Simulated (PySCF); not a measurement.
# C₂H₇NOSi₂: core binding energies at several levels of theory, part 4 of 4

PySCF 2.14.0. Atoms count from 0. Earlier steps stand in the parts before.

## (9) Core holes by ΔSCF: SCAN, X2C

Job settings and geometry (Å):

```
{"job": {"kind": "xps", "basis": "def2-TZVP"}, "charge": 0, "multiplicity": 1}
C     -2.671677    -0.144469     0.048553
O     -1.367810     0.370855    -0.018584
Si     0.013111    -0.556534     0.066571
Si     1.765823     0.981213    -0.153739
C      3.346442     0.006972    -0.019467
N      4.299376    -0.648445     0.072697
H     -3.383615     0.690511    -0.028548
H     -2.859286    -0.667641     1.004155
H     -2.879292    -0.848730    -0.778054
H      0.067324    -1.569921    -1.034430
H      0.113752    -1.276995     1.375025
H      1.785057     1.993442     0.939474
H      1.777807     1.654156    -1.483403
```

Level: delta-SCF UKS SCAN, def2-TZVP on the ionised atom, pcseg-1 elsewhere, spin-free X2C.

The program printed:

```text
ground state, core basis on atom 0 (C), 144 functions
  cycle   1  E = -790.35601887  |g| = 6.79e-01
  cycle   2  E = -789.93856360  |g| = 1.54e+00
  cycle   3  E = -790.44066468  |g| = 2.34e-01
  cycle   4  E = -790.44842939  |g| = 1.57e-01
  cycle   5  E = -790.45374950  |g| = 3.52e-02
  cycle   6  E = -790.45407349  |g| = 7.40e-03
  cycle   7  E = -790.45408703  |g| = 1.56e-03
  cycle   8  E = -790.45408820  |g| = 7.45e-04
  cycle   9  E = -790.45408857  |g| = 1.06e-04
  E(ground) = -790.52731645 Eh
hole in C 1s of atom 0
  cycle   1  E = -779.14875651  |g| = 1.46e+00
  cycle   2  E = -776.40469793  |g| = 2.28e+00
  cycle   3  E = -776.18326400  |g| = 1.96e+00
  cycle   4  E = -779.60123387  |g| = 4.47e-01
  cycle   5  E = -779.66453978  |g| = 2.14e-01
  cycle   6  E = -779.67709292  |g| = 1.16e-01
  cycle   7  E = -779.68193359  |g| = 5.73e-02
  cycle   8  E = -779.68351209  |g| = 8.26e-03
  cycle   9  E = -779.68355585  |g| = 3.09e-03
  cycle  10  E = -779.68356511  |g| = 1.45e-03
  cycle  11  E = -779.68356842  |g| = 5.16e-04
  cycle  12  E = -779.68356874  |g| = 1.51e-04
  E(ion) = -779.75576240 Eh   <S^2> = 0.7709   hole on atom = 1.000   binding energy = 293.109 eV
ground state, core basis on atom 1 (O), 144 functions
  cycle   1  E = -790.48280041  |g| = 4.99e-02
  cycle   2  E = -790.48162381  |g| = 9.31e-02
  cycle   3  E = -790.48325065  |g| = 8.63e-03
  cycle   4  E = -790.48326380  |g| = 2.43e-03
  cycle   5  E = -790.48326617  |g| = 1.43e-03
  cycle   6  E = -790.48326550  |g| = 7.78e-04
  cycle   7  E = -790.48326523  |g| = 7.09e-05
  E(ground) = -790.55356593 Eh
hole in O 1s of atom 1
  cycle   1  E = -769.86564570  |g| = 2.14e+00
  cycle   2  E = -768.07764420  |g| = 2.39e+00
  cycle   3  E = -770.10735441  |g| = 9.86e-01
  cycle   4  E = -770.41629923  |g| = 7.11e-01
  cycle   5  E = -770.56090653  |g| = 4.63e-01
  cycle   6  E = -770.66800062  |g| = 6.56e-02
  cycle   7  E = -770.67021855  |g| = 1.16e-02
  cycle   8  E = -770.67030149  |g| = 3.58e-03
  cycle   9  E = -770.67031256  |g| = 1.53e-03
  cycle  10  E = -770.67031257  |g| = 5.76e-04
  cycle  11  E = -770.67031308  |g| = 2.83e-04
  E(ion) = -770.74092595 Eh   <S^2> = 0.7615   hole on atom = 1.000   binding energy = 539.129 eV
ground state, core basis on atom 2 (Si), 146 functions
  cycle   1  E = -790.48254135  |g| = 9.81e-02
  cycle   2  E = -790.47861083  |g| = 1.73e-01
  cycle   3  E = -790.48402396  |g| = 1.79e-02
  cycle   4  E = -790.48407113  |g| = 6.48e-03
  cycle   5  E = -790.48407989  |g| = 3.26e-03
  cycle   6  E = -790.48408166  |g| = 6.28e-04
  cycle   7  E = -790.48408170  |g| = 1.18e-04
  E(ground) = -790.51589309 Eh
hole in Si 1s of atom 2
  cycle   1  E = -721.50318736  |g| = 2.95e+00
  cycle   2  E = -719.56719466  |g| = 2.34e+00
  cycle   3  E = -714.03973360  |g| = 2.95e+00
  cycle   4  E = -721.79320202  |g| = 1.13e+00
  cycle   5  E = -722.21446441  |g| = 7.15e-01
  cycle   6  E = -722.38540168  |g| = 3.52e-01
  cycle   7  E = -722.44382464  |g| = 6.34e-02
  cycle   8  E = -722.44553310  |g| = 4.20e-02
  cycle   9  E = -722.44631317  |g| = 7.14e-03
  cycle  10  E = -722.44634067  |g| = 2.83e-03
  cycle  11  E = -722.44634382  |g| = 7.41e-04
  cycle  12  E = -722.44634295  |g| = 1.57e-04
  E(ion) = -722.48570218 Eh   <S^2> = 0.7521   hole on atom = 1.000   binding energy = 1851.196 eV
hole in Si 2p of atom 2
  cycle   1  E = -786.17943785  |g| = 1.19e+00
  cycle   2  E = -785.38210356  |g| = 1.46e+00
  cycle   3  E = -786.18633993  |g| = 7.80e-01
  cycle   4  E = -786.41778766  |g| = 4.21e-01
  cycle   5  E = -786.49073888  |g| = 1.47e-01
  cycle   6  E = -786.50193696  |g| = 4.05e-02
  cycle   7  E = -786.50252557  |g| = 1.84e-02
  cycle   8  E = -786.50265585  |g| = 5.03e-03
  cycle   9  E = -786.50267002  |g| = 1.09e-03
  cycle  10  E = -786.50267101  |g| = 4.11e-04
  E(ion) = -786.54590656 Eh   <S^2> = 0.7514   hole on atom = 1.003   binding energy = 108.029 eV
  2p3/2 = 107.790 eV   2p1/2 = 108.402 eV
ground state, core basis on atom 3 (Si), 146 functions
  cycle   1  E = -790.47754107  |g| = 4.41e-02
  cycle   2  E = -790.47702840  |g| = 5.75e-02
  cycle   3  E = -790.47736050  |g| = 4.32e-02
  cycle   4  E = -790.47778805  |g| = 3.05e-03
  cycle   5  E = -790.47779308  |g| = 5.42e-04
  cycle   6  E = -790.47779311  |g| = 2.36e-04
  E(ground) = -790.50998869 Eh
hole in Si 1s of atom 3
  cycle   1  E = -721.49813047  |g| = 2.95e+00
  cycle   2  E = -719.51849637  |g| = 2.30e+00
  cycle   3  E = -719.50871512  |g| = 2.24e+00
  cycle   4  E = -722.30028267  |g| = 4.45e-01
  cycle   5  E = -722.30134270  |g| = 5.47e-01
  cycle   6  E = -722.43068195  |g| = 1.39e-01
  cycle   7  E = -722.43915772  |g| = 5.30e-02
  cycle   8  E = -722.44063753  |g| = 1.07e-02
  cycle   9  E = -722.44069059  |g| = 3.33e-03
  cycle  10  E = -722.44069578  |g| = 8.73e-04
  cycle  11  E = -722.44069531  |g| = 3.25e-04
  E(ion) = -722.48102224 Eh   <S^2> = 0.7522   hole on atom = 1.000   binding energy = 1851.162 eV
hole in Si 2p of atom 3
  cycle   1  E = -786.17090542  |g| = 1.18e+00
  cycle   2  E = -784.11775678  |g| = 1.77e+00
  cycle   3  E = -785.89727938  |g| = 1.08e+00
  cycle   4  E = -786.42591851  |g| = 3.25e-01
  cycle   5  E = -786.45922235  |g| = 2.71e-01
  cycle   6  E = -786.48919502  |g| = 9.81e-02
  cycle   7  E = -786.49326530  |g| = 2.08e-02
  cycle   8  E = -786.49345534  |g| = 5.79e-03
  cycle   9  E = -786.49347332  |g| = 1.36e-03
  cycle  10  E = -786.49347520  |g| = 4.16e-04
  E(ion) = -786.53763832 Eh   <S^2> = 0.7518   hole on atom = 1.003   binding energy = 108.093 eV
  2p3/2 = 107.851 eV   2p1/2 = 108.463 eV
ground state, core basis on atom 4 (C), 144 functions
  cycle   1  E = -790.45598485  |g| = 2.39e-02
  cycle   2  E = -790.45559769  |g| = 4.79e-02
  cycle   3  E = -790.45606415  |g| = 1.59e-02
  cycle   4  E = -790.45612738  |g| = 2.26e-03
  cycle   5  E = -790.45613013  |g| = 5.59e-04
  cycle   6  E = -790.45612945  |g| = 2.09e-04
  E(ground) = -790.53204799 Eh
hole in C 1s of atom 4
  cycle   1  E = -779.18519494  |g| = 1.46e+00
  cycle   2  E = -772.30041347  |g| = 2.75e+00
  cycle   3  E = -774.37021447  |g| = 2.25e+00
  cycle   4  E = -779.46900121  |g| = 7.39e-01
  cycle   5  E = -779.54674383  |g| = 6.02e-01
  cycle   6  E = -779.71524171  |g| = 9.32e-02
  cycle   7  E = -779.71965737  |g| = 4.61e-02
  cycle   8  E = -779.72134859  |g| = 1.05e-02
  cycle   9  E = -779.72146926  |g| = 6.47e-03
  cycle  10  E = -779.72153776  |g| = 3.88e-03
  cycle  11  E = -779.72158107  |g| = 2.49e-03
  cycle  12  E = -779.72159618  |g| = 8.40e-04
  cycle  13  E = -779.72159767  |g| = 2.37e-04
  E(ion) = -779.79495905 Eh   <S^2> = 0.8118   hole on atom = 1.000   binding energy = 292.171 eV
ground state, core basis on atom 5 (N), 144 functions
  cycle   1  E = -790.46553796  |g| = 3.49e-02
  cycle   2  E = -790.46343310  |g| = 1.02e-01
  cycle   3  E = -790.46577812  |g| = 7.61e-03
  cycle   4  E = -790.46579251  |g| = 2.25e-03
  cycle   5  E = -790.46579278  |g| = 2.81e-04
  E(ground) = -790.53825988 Eh
hole in N 1s of atom 5
  cycle   1  E = -774.87080022  |g| = 1.79e+00
  cycle   2  E = -768.77980372  |g| = 2.82e+00
  cycle   3  E = -772.08443609  |g| = 2.17e+00
  cycle   4  E = -775.45389614  |g| = 4.14e-01
  cycle   5  E = -775.51620388  |g| = 2.99e-01
  cycle   6  E = -775.55376809  |g| = 1.06e-01
  cycle   7  E = -775.55770237  |g| = 5.18e-02
  cycle   8  E = -775.55884267  |g| = 1.48e-02
  cycle   9  E = -775.55896249  |g| = 5.99e-03
  cycle  10  E = -775.55900196  |g| = 4.67e-03
  cycle  11  E = -775.55903331  |g| = 1.52e-03
  cycle  12  E = -775.55903414  |g| = 5.36e-04
  cycle  13  E = -775.55903578  |g| = 1.58e-04
  E(ion) = -775.63094067 Eh   <S^2> = 0.8183   hole on atom = 1.000   binding energy = 405.649 eV
```

It took 52 s on 1 thread of Arm Neoverse V1, shared host; peak memory 0.56 GiB.

Binding energies by hole, beside the orbital energy of the ground state; the difference holds orbital relaxation and, for a density functional, its self-interaction error:

| hole | stands for | environment | ΔSCF (eV; 2p as the shell's mean) | −ε (eV) | ⟨S²⟩ |
| --- | --- | --- | --- | --- | --- |
| C1s on C0 | C0 | methyl carbon bonded to O | 293.11 | 275.3 | 0.771 |
| O1s on O1 | O1 | oxygen bonded to C, Si | 539.13 | 517.0 | 0.761 |
| Si1s on Si2 | Si2 | silicon bonded to O, Si, 2 H | 1851.20 | 1795.3 | 0.752 |
| Si2p on Si2 | Si2 | silicon bonded to O, Si, 2 H | 107.99 | 97.2 | 0.751 |
| Si1s on Si3 | Si3 | silicon bonded to C, Si, 2 H | 1851.16 | 1795.3 | 0.752 |
| Si2p on Si3 | Si3 | silicon bonded to C, Si, 2 H | 108.05 | 97.2 | 0.752 |
| C1s on C4 | C4 | nitrile carbon | 292.17 | 274.3 | 0.812 |
| N1s on N5 | N5 | nitrile nitrogen | 405.65 | 386.1 | 0.818 |

With the spin-orbit splitting: Si2 2p3/2 107.79, 2p1/2 108.40 eV; Si3 2p3/2 107.85, 2p1/2 108.46 eV. The table gives each 2p level as the mean over the whole 2p shell (two parts 2p3/2, one part 2p1/2), which differs a little from the single hole in the log.

## (10) Core holes by ΔSCF: SCAN, non-relativistic

The job, as its differences from that of step 9:

```diff
@@ -1,2 +1,2 @@
-{"job": {"kind": "xps", "basis": "def2-TZVP"}, "charge": 0, "multiplicity": 1}
+{"job": {"kind": "xps", "x2c": false}, "charge": 0, "multiplicity": 1}
 C     -2.671677    -0.144469     0.048553
```

Method: delta-SCF UKS SCAN, pcX-2 on the ionised atom, pcseg-1 elsewhere, non-relativistic.

The program printed:

```text
ground state, core basis on atom 0 (C), 158 functions
  cycle   1  E = -789.14806269  |g| = 6.79e-01
  cycle   2  E = -788.73934848  |g| = 1.52e+00
  cycle   3  E = -789.23151502  |g| = 2.39e-01
  cycle   4  E = -789.23940285  |g| = 1.62e-01
  cycle   5  E = -789.24505101  |g| = 3.58e-02
  cycle   6  E = -789.24537945  |g| = 7.62e-03
  cycle   7  E = -789.24539365  |g| = 1.55e-03
  cycle   8  E = -789.24539786  |g| = 7.74e-04
  cycle   9  E = -789.24539350  |g| = 1.04e-04
  E(ground) = -789.31846936 Eh
hole in C 1s of atom 0
  cycle   1  E = -777.94152373  |g| = 1.49e+00
  cycle   2  E = -775.10548690  |g| = 2.46e+00
  cycle   3  E = -777.79144858  |g| = 1.17e+00
  cycle   4  E = -778.41532440  |g| = 4.32e-01
  cycle   5  E = -778.43776507  |g| = 3.40e-01
  cycle   6  E = -778.46925056  |g| = 2.26e-01
  cycle   7  E = -778.49180794  |g| = 2.31e-02
  cycle   8  E = -778.49206864  |g| = 1.01e-02
  cycle   9  E = -778.49213876  |g| = 2.59e-03
  cycle  10  E = -778.49214482  |g| = 1.42e-03
  cycle  11  E = -778.49214814  |g| = 5.93e-04
  cycle  12  E = -778.49214768  |g| = 1.78e-04
  E(ion) = -778.56443619 Eh   <S^2> = 0.7725   hole on atom = 1.000   binding energy = 292.632 eV
ground state, core basis on atom 1 (O), 158 functions
  cycle   1  E = -789.27613388  |g| = 6.35e-02
  cycle   2  E = -789.27534930  |g| = 7.73e-02
  cycle   3  E = -789.27634320  |g| = 2.73e-02
  cycle   4  E = -789.27646269  |g| = 5.45e-03
  cycle   5  E = -789.27646753  |g| = 2.41e-03
  cycle   6  E = -789.27646807  |g| = 9.73e-04
  cycle   7  E = -789.27647080  |g| = 9.38e-05
  E(ground) = -789.34669343 Eh
hole in O 1s of atom 1
  cycle   1  E = -768.67346811  |g| = 2.22e+00
  cycle   2  E = -766.84968027  |g| = 2.62e+00
  cycle   3  E = -768.99885252  |g| = 9.43e-01
  cycle   4  E = -769.19573436  |g| = 7.75e-01
  cycle   5  E = -769.40782825  |g| = 4.29e-01
  cycle   6  E = -769.50076389  |g| = 6.27e-02
  cycle   7  E = -769.50280039  |g| = 1.13e-02
  cycle   8  E = -769.50287697  |g| = 3.58e-03
  cycle   9  E = -769.50288611  |g| = 1.45e-03
  cycle  10  E = -769.50288856  |g| = 5.60e-04
  cycle  11  E = -769.50288852  |g| = 3.01e-04
  E(ion) = -769.57340460 Eh   <S^2> = 0.7622   hole on atom = 1.000   binding energy = 538.059 eV
ground state, core basis on atom 2 (Si), 169 functions
  cycle   1  E = -789.28567755  |g| = 7.77e-02
  cycle   2  E = -789.28305469  |g| = 1.40e-01
  cycle   3  E = -789.28667481  |g| = 9.80e-03
  cycle   4  E = -789.28668924  |g| = 6.32e-03
  cycle   5  E = -789.28669491  |g| = 4.70e-03
  cycle   6  E = -789.28670165  |g| = 5.34e-04
  cycle   7  E = -789.28669955  |g| = 9.45e-05
  E(ground) = -789.31928855 Eh
hole in Si 1s of atom 2
  cycle   1  E = -720.49391122  |g| = 4.32e+00
  cycle   2  E = -718.64786191  |g| = 2.68e+00
  cycle   3  E = -711.96817537  |g| = 3.14e+00
  cycle   4  E = -720.78064336  |g| = 1.25e+00
  cycle   5  E = -721.24343084  |g| = 8.26e-01
  cycle   6  E = -721.45785123  |g| = 4.44e-01
  cycle   7  E = -721.54810769  |g| = 8.05e-02
  cycle   8  E = -721.55066760  |g| = 4.50e-02
  cycle   9  E = -721.55152589  |g| = 8.48e-03
  cycle  10  E = -721.55156339  |g| = 3.44e-03
  cycle  11  E = -721.55156858  |g| = 1.08e-03
  cycle  12  E = -721.55157121  |g| = 2.15e-04
  E(ion) = -721.59059234 Eh   <S^2> = 0.7524   hole on atom = 1.000   binding energy = 1842.992 eV
hole in Si 2p of atom 2
  cycle   1  E = -784.98628886  |g| = 1.23e+00
  cycle   2  E = -784.32225040  |g| = 1.45e+00
  cycle   3  E = -785.04812775  |g| = 7.19e-01
  cycle   4  E = -785.23306355  |g| = 4.15e-01
  cycle   5  E = -785.30374975  |g| = 1.42e-01
  cycle   6  E = -785.31384561  |g| = 4.47e-02
  cycle   7  E = -785.31456537  |g| = 1.84e-02
  cycle   8  E = -785.31469448  |g| = 4.94e-03
  cycle   9  E = -785.31470653  |g| = 1.15e-03
  cycle  10  E = -785.31470742  |g| = 4.17e-04
  E(ion) = -785.35776903 Eh   <S^2> = 0.7517   hole on atom = 1.002   binding energy = 107.798 eV
  2p3/2 = 107.561 eV   2p1/2 = 108.178 eV
ground state, core basis on atom 3 (Si), 169 functions
  cycle   1  E = -789.27999001  |g| = 3.23e-02
  cycle   2  E = -789.27967548  |g| = 4.49e-02
  cycle   3  E = -789.27998797  |g| = 2.73e-02
  cycle   4  E = -789.28014574  |g| = 8.47e-03
  cycle   5  E = -789.28015897  |g| = 2.46e-03
  cycle   6  E = -789.28016030  |g| = 3.95e-04
  E(ground) = -789.31309543 Eh
hole in Si 1s of atom 3
  cycle   1  E = -720.48791490  |g| = 4.32e+00
  cycle   2  E = -718.53057083  |g| = 2.64e+00
  cycle   3  E = -714.98873437  |g| = 2.77e+00
  cycle   4  E = -721.39151001  |g| = 5.25e-01
  cycle   5  E = -721.42308770  |g| = 5.00e-01
  cycle   6  E = -721.51965391  |g| = 2.28e-01
  cycle   7  E = -721.54465008  |g| = 3.91e-02
  cycle   8  E = -721.54534128  |g| = 1.61e-02
  cycle   9  E = -721.54543917  |g| = 5.80e-03
  cycle  10  E = -721.54545417  |g| = 1.36e-03
  cycle  11  E = -721.54545577  |g| = 4.23e-04
  E(ion) = -721.58539368 Eh   <S^2> = 0.7525   hole on atom = 1.000   binding energy = 1842.965 eV
hole in Si 2p of atom 3
  cycle   1  E = -784.97702410  |g| = 1.23e+00
  cycle   2  E = -782.93305130  |g| = 1.82e+00
  cycle   3  E = -784.70402025  |g| = 1.09e+00
  cycle   4  E = -785.23974054  |g| = 3.23e-01
  cycle   5  E = -785.26858797  |g| = 2.81e-01
  cycle   6  E = -785.30079177  |g| = 9.71e-02
  cycle   7  E = -785.30475011  |g| = 2.11e-02
  cycle   8  E = -785.30493590  |g| = 6.43e-03
  cycle   9  E = -785.30495701  |g| = 1.55e-03
  cycle  10  E = -785.30495874  |g| = 4.56e-04
  E(ion) = -785.34872074 Eh   <S^2> = 0.7520   hole on atom = 1.002   binding energy = 107.876 eV
  2p3/2 = 107.632 eV   2p1/2 = 108.250 eV
ground state, core basis on atom 4 (C), 158 functions
  cycle   1  E = -789.24817629  |g| = 4.48e-02
  cycle   2  E = -789.24772990  |g| = 5.11e-02
  cycle   3  E = -789.24784956  |g| = 4.49e-02
  cycle   4  E = -789.24830792  |g| = 6.14e-03
  cycle   5  E = -789.24832132  |g| = 9.51e-04
  cycle   6  E = -789.24832318  |g| = 4.04e-04
  E(ground) = -789.32403312 Eh
hole in C 1s of atom 4
  cycle   1  E = -777.97992673  |g| = 1.50e+00
  cycle   2  E = -771.01831436  |g| = 2.92e+00
  cycle   3  E = -773.33556073  |g| = 2.22e+00
  cycle   4  E = -778.28599273  |g| = 7.50e-01
  cycle   5  E = -778.36982369  |g| = 6.04e-01
  cycle   6  E = -778.15464236  |g| = 6.29e-01
  cycle   7  E = -778.52975580  |g| = 8.08e-02
  cycle   8  E = -778.53233961  |g| = 3.35e-02
  cycle   9  E = -778.53327086  |g| = 1.28e-02
  cycle  10  E = -778.53340910  |g| = 7.81e-03
  cycle  11  E = -778.53350014  |g| = 5.54e-03
  cycle  12  E = -778.53355143  |g| = 2.20e-03
  cycle  13  E = -778.53355973  |g| = 7.42e-04
  cycle  14  E = -778.53356029  |g| = 2.44e-04
  E(ion) = -778.60694999 Eh   <S^2> = 0.8210   hole on atom = 1.000   binding energy = 291.627 eV
ground state, core basis on atom 5 (N), 158 functions
  cycle   1  E = -789.25769349  |g| = 5.12e-02
  cycle   2  E = -789.25638923  |g| = 8.16e-02
  cycle   3  E = -789.25748635  |g| = 4.06e-02
  cycle   4  E = -789.25785479  |g| = 4.24e-03
  cycle   5  E = -789.25785699  |g| = 9.13e-04
  cycle   6  E = -789.25785742  |g| = 4.10e-04
  E(ground) = -789.33015558 Eh
hole in N 1s of atom 5
  cycle   1  E = -773.66888844  |g| = 1.84e+00
  cycle   2  E = -767.53664285  |g| = 3.01e+00
  cycle   3  E = -772.66198549  |g| = 1.75e+00
  cycle   4  E = -774.22118483  |g| = 5.70e-01
  cycle   5  E = -774.26997339  |g| = 5.18e-01
  cycle   6  E = -774.33678394  |g| = 2.08e-01
  cycle   7  E = -774.37803660  |g| = 3.40e-02
  cycle   8  E = -774.37900537  |g| = 1.98e-02
  cycle   9  E = -774.37933622  |g| = 8.75e-03
  cycle  10  E = -774.37945097  |g| = 4.71e-03
  cycle  11  E = -774.37949220  |g| = 1.93e-03
  cycle  12  E = -774.37949634  |g| = 9.90e-04
  cycle  13  E = -774.37949641  |g| = 3.00e-04
  E(ion) = -774.45137208 Eh   <S^2> = 0.8206   hole on atom = 1.000   binding energy = 404.872 eV
```

Wall time 53 s (1 thread of Arm Neoverse V1, shared host); peak memory 0.56 GiB.

Binding energies by hole, beside the orbital energy of the ground state; the difference holds orbital relaxation and, for a density functional, its self-interaction error:

| hole | stands for | environment | ΔSCF (eV; 2p as the shell's mean) | −ε (eV) | ⟨S²⟩ |
| --- | --- | --- | --- | --- | --- |
| C1s on C0 | C0 | methyl carbon bonded to O | 292.63 | 275.3 | 0.773 |
| O1s on O1 | O1 | oxygen bonded to C, Si | 538.06 | 516.7 | 0.762 |
| Si1s on Si2 | Si2 | silicon bonded to O, Si, 2 H | 1842.99 | 1790.1 | 0.752 |
| Si2p on Si2 | Si2 | silicon bonded to O, Si, 2 H | 107.77 | 97.1 | 0.752 |
| Si1s on Si3 | Si3 | silicon bonded to C, Si, 2 H | 1842.96 | 1790.1 | 0.752 |
| Si2p on Si3 | Si3 | silicon bonded to C, Si, 2 H | 107.84 | 97.2 | 0.752 |
| C1s on C4 | C4 | nitrile carbon | 291.63 | 274.3 | 0.821 |
| N1s on N5 | N5 | nitrile nitrogen | 404.87 | 386.1 | 0.821 |

With the spin-orbit splitting: Si2 2p3/2 107.56, 2p1/2 108.18 eV; Si3 2p3/2 107.63, 2p1/2 108.25 eV. The table gives each 2p level as the mean over the whole 2p shell (two parts 2p3/2, one part 2p1/2), which differs a little from the single hole in the log.

## (11) Summary of results

What follows sums up all 4 parts.

| quantity | value |
| --- | --- |
| rotational constants (main isotopes) | 7.84, 0.89, 0.82 GHz |
| C1s binding energies, SCAN/pcX-2 | C0 292.73, C4 291.73 eV |
| Si1s binding energies, SCAN/pcX-2 | Si2 1847.34, Si3 1847.31 eV |
| Si2p binding energies, SCAN/pcX-2 | Si3 107.80, Si2 107.72 eV |
| O1s binding energies, SCAN/pcX-2 | O1 538.44 eV |
| N1s binding energies, SCAN/pcX-2 | N5 405.08 eV |
| C1s binding energies, B3LYP/pcX-2 | C0 292.80, C4 291.87 eV |
| Si1s binding energies, B3LYP/pcX-2 | Si2 1845.98, Si3 1845.94 eV |
| Si2p binding energies, B3LYP/pcX-2 | Si3 107.72, Si2 107.67 eV |
| O1s binding energies, B3LYP/pcX-2 | O1 538.17 eV |
| N1s binding energies, B3LYP/pcX-2 | N5 405.17 eV |
| C1s binding energies, PBE0/pcX-2 | C0 292.20, C4 291.34 eV |
| Si1s binding energies, PBE0/pcX-2 | Si2 1845.17, Si3 1845.14 eV |
| Si2p binding energies, PBE0/pcX-2 | Si3 107.43, Si2 107.36 eV |
| O1s binding energies, PBE0/pcX-2 | O1 537.71 eV |
| N1s binding energies, PBE0/pcX-2 | N5 404.66 eV |
| C1s binding energies, PBE/pcX-2 | C0 291.75, C4 290.81 eV |
| Si1s binding energies, PBE/pcX-2 | Si2 1843.97, Si3 1843.94 eV |
| Si2p binding energies, PBE/pcX-2 | Si3 107.05, Si2 107.00 eV |
| O1s binding energies, PBE/pcX-2 | O1 537.45 eV |
| N1s binding energies, PBE/pcX-2 | N5 404.18 eV |
| Si1s binding energies, HF/pcX-2 | Si2 1848.33, Si3 1848.28 eV |
| Si2p binding energies, HF/pcX-2 | Si3 107.29, Si2 107.23 eV |
| C1s binding energies, HF/pcX-2 (standing for 1 of 2 atoms) | C0 292.75 eV |
| O1s binding energies, HF/pcX-2 | O1 537.64 eV |
| C1s binding energies, SCAN/pcX-1 | C0 292.75, C4 291.75 eV |
| Si1s binding energies, SCAN/pcX-1 | Si2 1847.43, Si3 1847.35 eV |
| Si2p binding energies, SCAN/pcX-1 | Si3 107.93, Si2 107.92 eV |
| O1s binding energies, SCAN/pcX-1 | O1 538.53 eV |
| N1s binding energies, SCAN/pcX-1 | N5 405.13 eV |
| C1s binding energies, SCAN/def2-TZVP | C0 293.11, C4 292.17 eV |
| Si1s binding energies, SCAN/def2-TZVP | Si2 1851.20, Si3 1851.16 eV |
| Si2p binding energies, SCAN/def2-TZVP | Si3 108.05, Si2 107.99 eV |
| O1s binding energies, SCAN/def2-TZVP | O1 539.13 eV |
| N1s binding energies, SCAN/def2-TZVP | N5 405.65 eV |
| C1s binding energies, SCAN/pcX-2, non-relativistic | C0 292.63, C4 291.63 eV |
| Si1s binding energies, SCAN/pcX-2, non-relativistic | Si2 1842.99, Si3 1842.96 eV |
| Si2p binding energies, SCAN/pcX-2, non-relativistic | Si3 107.84, Si2 107.77 eV |
| O1s binding energies, SCAN/pcX-2, non-relativistic | O1 538.06 eV |
| N1s binding energies, SCAN/pcX-2, non-relativistic | N5 404.87 eV |

**Reading.** Single values in the summary come from the first sound run of each kind (SCAN/pcX-2), which need not be the best level. The start of the PBE0/def2-SVP relaxation was shaken at random by about 0.01 Å, so part of the energy gained, and of the first lengths quoted, undoes that. At SCAN/pcX-2: The C1s levels kept as sound span 1.00 eV, from C4 (nitrile carbon) up to C0 (methyl carbon bonded to O). At SCAN/pcX-2: the Si1s levels computed lie within 0.03 eV of one another, too close to rank. At B3LYP/pcX-2: the Si1s levels computed lie within 0.05 eV of one another, too close to rank. At PBE0/pcX-2: the Si1s levels computed lie within 0.04 eV of one another, too close to rank. At PBE/pcX-2: the Si2p levels computed lie within 0.06 eV of one another, too close to rank. At HF/pcX-2: the Si1s levels computed lie within 0.05 eV of one another, too close to rank. At SCAN/def2-TZVP: the Si1s levels computed lie within 0.03 eV of one another, too close to rank. At SCAN/pcX-2, non-relativistic: the Si2p levels computed lie within 0.07 eV of one another, too close to rank.
